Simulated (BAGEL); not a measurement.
# Si2H5SF (SMILES F[SiH2]S[SiH3]) at HF/STO-3G (density fitting with qzvpp-jkfit)

Aim: the energy change on altering one bond length of Si2H5SF at HF/STO-3G (density fitting with qzvpp-jkfit), from 2 runs. 

The results are computed with BAGEL 1.2.2.

3 further runs of the same task are left out: 1 that didn't finish, 2 set aside as unsound or not needed. Runs told in other sessions of the task aren't counted.

### 1 Starting point

Si2H5SF: 9 atoms, total charge 0, spin state singlet. As SMILES, `F[SiH2]S[SiH3]`. The shape is that of a PBE0-D4/def2-TZVP optimisation. This is one conformer, not always the lowest.

Bond lengths: F1–Si2 1.594 Å, Si2–S3 2.123 Å, S3–Si4 2.141 Å, Si2–H5 1.481 Å, Si2–H6 1.481 Å, Si4–H7 1.485 Å, Si4–H8 1.485 Å, Si4–H9 1.481 Å. Some angles: F1–Si2–S3 106.6°, Si2–S3–Si4 97.4°, F1–Si2–H5 108.3°, F1–Si2–H6 108.3°, S3–Si2–H5 111.3°, S3–Si2–H6 111.3°, S3–Si4–H7 110.9°, S3–Si4–H8 110.9°, S3–Si4–H9 105.5°, H5–Si2–H6 110.9°.

### 2 A single-point energy at HF/STO-3G (density fitting with qzvpp-jkfit)

input.json

```json
{ "bagel": [

{
  "title": "molecule",
  "basis": "sto-3g",
  "df_basis": "qzvpp-jkfit",
  "angstrom": "true",
  "geometry": [
    { "atom": "F", "xyz": [      -1.923200,       2.383400,       0.314600 ] },
    { "atom": "Si", "xyz": [      -0.638900,       1.443100,       0.227100 ] },
    { "atom": "S", "xyz": [      -1.346200,      -0.510100,      -0.209900 ] },
    { "atom": "Si", "xyz": [       0.556000,      -1.492900,      -0.229500 ] },
    { "atom": "H", "xyz": [       0.237200,       1.952600,      -0.853000 ] },
    { "atom": "H", "xyz": [       0.057400,       1.482200,       1.533800 ] },
    { "atom": "H", "xyz": [       1.232200,      -1.364200,       1.086200 ] },
    { "atom": "H", "xyz": [       1.437100,      -0.921900,      -1.279500 ] },
    { "atom": "H", "xyz": [       0.262700,      -2.914700,      -0.521000 ] }
  ]
},

{
  "title": "hf"
},

{
  "title": "print",
  "file": "orbitals.molden",
  "orbitals": "true"
}

]}
```

The run is started by

```bash
BAGEL_NUM_THREADS=1 BAGEL input.json > input.out
```

Output:

```text
* using 1 threads per process

  ===============================================================
  ===============================================================

  *** Geometry ***

  { "atom" : "F", "xyz" : [     -3.634321,      4.503973,      0.594508 ] },
  { "atom" : "Si", "xyz" : [     -1.207346,      2.727064,      0.429157 ] },
  { "atom" : "S", "xyz" : [     -2.543949,     -0.963949,     -0.396654 ] },
  { "atom" : "Si", "xyz" : [      1.050688,     -2.821172,     -0.433692 ] },
  { "atom" : "H", "xyz" : [      0.448243,      3.689879,     -1.611936 ] },
  { "atom" : "H", "xyz" : [      0.108470,      2.800952,      2.898462 ] },
  { "atom" : "H", "xyz" : [      2.328521,     -2.577964,      2.052621 ] },
  { "atom" : "H", "xyz" : [      2.715725,     -1.742139,     -2.417905 ] },
  { "atom" : "H", "xyz" : [      0.496431,     -5.507985,     -0.984547 ] },

  Number of auxiliary basis functions:      551

  Since a DF basis is specified, we compute 2- and 3-index integrals:
    o Being stored without compression. Storage requirement is 0.006 GB

  Number of basis functions:       37
  Number of electrons      :       58

    * METHOD: MOLECULE                             0.24

  *** RHF ***

  === Nuclear Repulsion ===
   282.7759411714

      * DIIS with orbital gradients will be used.

  === RHF iteration (sto-3g) ===
      0      -1065.29318495          0.01207412           0.04
      1      -1065.38331776          0.00251261           0.04
      2      -1065.38747030          0.00059876           0.04
      3      -1065.38785114          0.00008891           0.04
      4      -1065.38785954          0.00001778           0.04
      5      -1065.38785986          0.00000202           0.04
      6      -1065.38785987          0.00000036           0.04
      7      -1065.38785987          0.00000007           0.04
      8      -1065.38785987          0.00000001           0.04
      9      -1065.38785987          0.00000000           0.04
    * SCF iteration converged.

    * Permanent dipole moment:
           (   -0.758541,     0.118583,    -0.039357) a.u.

    * METHOD: HF                                   0.50

    * METHOD: PRINT                                0.00

  ===============================================================
```

It took 0.87 s on 1 thread of Arm Neoverse V1, shared host.

### 3 The distorted shape at the same level

input.json

```json
{ "bagel" : [

{
  "title" : "molecule",
  "basis" : "sto-3g",
  "df_basis" : "qzvpp-jkfit",
  "angstrom" : true,
  "geometry" : [
    { "atom" : "F", "xyz" : [   -2.464165,    2.280439,   -0.737970 ] },
    { "atom" : "Si", "xyz" : [   -1.179865,    1.340139,   -0.825470 ] },
    { "atom" : "S", "xyz" : [   -1.887165,   -0.613061,   -1.262470 ] },
    { "atom" : "Si", "xyz" : [    0.015035,   -1.595861,   -1.282070 ] },
    { "atom" : "H", "xyz" : [   -0.303765,    1.849639,   -1.905570 ] },
    { "atom" : "H", "xyz" : [   -0.483565,    1.379239,    0.481230 ] },
    { "atom" : "H", "xyz" : [    1.232200,   -1.364200,    1.086200 ] },
    { "atom" : "H", "xyz" : [    0.896135,   -1.024861,   -2.332070 ] },
    { "atom" : "H", "xyz" : [   -0.278265,   -3.017661,   -1.573570 ] }
  ]
},
{ "title" : "hf" },
{ "title" : "print", "file" : "orbitals.molden", "orbitals" : true }

]}
```

The run is started by

```bash
BAGEL_NUM_THREADS=1 BAGEL input.json > input.out
```

Output:

```text
* using 1 threads per process

  ===============================================================
  ===============================================================

  *** Geometry ***

  { "atom" : "F", "xyz" : [     -4.656597,      4.309405,     -1.394561 ] },
  { "atom" : "Si", "xyz" : [     -2.229622,      2.532496,     -1.559912 ] },
  { "atom" : "S", "xyz" : [     -3.566225,     -1.158517,     -2.385723 ] },
  { "atom" : "Si", "xyz" : [      0.028412,     -3.015740,     -2.422761 ] },
  { "atom" : "H", "xyz" : [     -0.574033,      3.495311,     -3.601005 ] },
  { "atom" : "H", "xyz" : [     -0.913805,      2.606384,      0.909393 ] },
  { "atom" : "H", "xyz" : [      2.328521,     -2.577964,      2.052621 ] },
  { "atom" : "H", "xyz" : [      1.693450,     -1.936707,     -4.406974 ] },
  { "atom" : "H", "xyz" : [     -0.525845,     -5.702553,     -2.973616 ] },

  Number of auxiliary basis functions:      551

  Since a DF basis is specified, we compute 2- and 3-index integrals:
    o Being stored without compression. Storage requirement is 0.006 GB

  Number of basis functions:       37
  Number of electrons      :       58

    * METHOD: MOLECULE                             0.23

  *** RHF ***

  === Nuclear Repulsion ===
   279.3001720570

      * DIIS with orbital gradients will be used.

  === RHF iteration (sto-3g) ===
      0      -1064.96217308          0.01522680           0.04
      1      -1065.09900710          0.00826963           0.04
      2      -1065.14266609          0.00131240           0.04
      3      -1065.14401504          0.00036027           0.04
      4      -1065.14415138          0.00006308           0.04
      5      -1065.14415626          0.00001791           0.04
      6      -1065.14415672          0.00000440           0.04
      7      -1065.14415676          0.00000150           0.04
      8      -1065.14415676          0.00000049           0.04
      9      -1065.14415676          0.00000013           0.04
     10      -1065.14415676          0.00000004           0.04
     11      -1065.14415676          0.00000001           0.04
     12      -1065.14415676          0.00000000           0.04
    * SCF iteration converged.

    * Permanent dipole moment:
           (   -0.396805,     0.037411,     0.461813) a.u.

    * METHOD: HF                                   0.61

    * METHOD: PRINT                                0.00

  ===============================================================
```

It took 0.99 s on 1 thread of Arm Neoverse V1, shared host.

### 4 Summary of results

Level: HF/STO-3G (density fitting with qzvpp-jkfit).

```
                                                          quantity           value
                                         first shape: total energy  -1065.38786 Eh
                                        first shape: dipole moment          1.95 D
                                          first shape: HOMO energy        -7.03 eV
                                          first shape: LUMO energy        10.62 eV
                                        first shape: HOMO–LUMO gap        17.65 eV
                                     distorted shape: total energy  -1065.14416 Eh
                                    distorted shape: dipole moment          1.55 D
                                      distorted shape: HOMO energy        -5.52 eV
                                      distorted shape: LUMO energy         3.66 eV
                                    distorted shape: HOMO–LUMO gap         9.18 eV
energy change with the Si4–H7 bond stretched from 1.485 to 2.673 Å        6.631 eV
```

One bond (distorted shape) is far stretched, which a spin-restricted single reference describes badly; a broken-symmetry solution may lie lower. With the Si4–H7 bond stretched from 1.485 to 2.673 Å the energy rises by 6.63 eV (153 kcal/mol). The first shape isn't relaxed at this level, so the change isn't measured from a minimum. A restricted reference can't describe the breaking bond well at this length. The minimal basis adds a large error of its own.
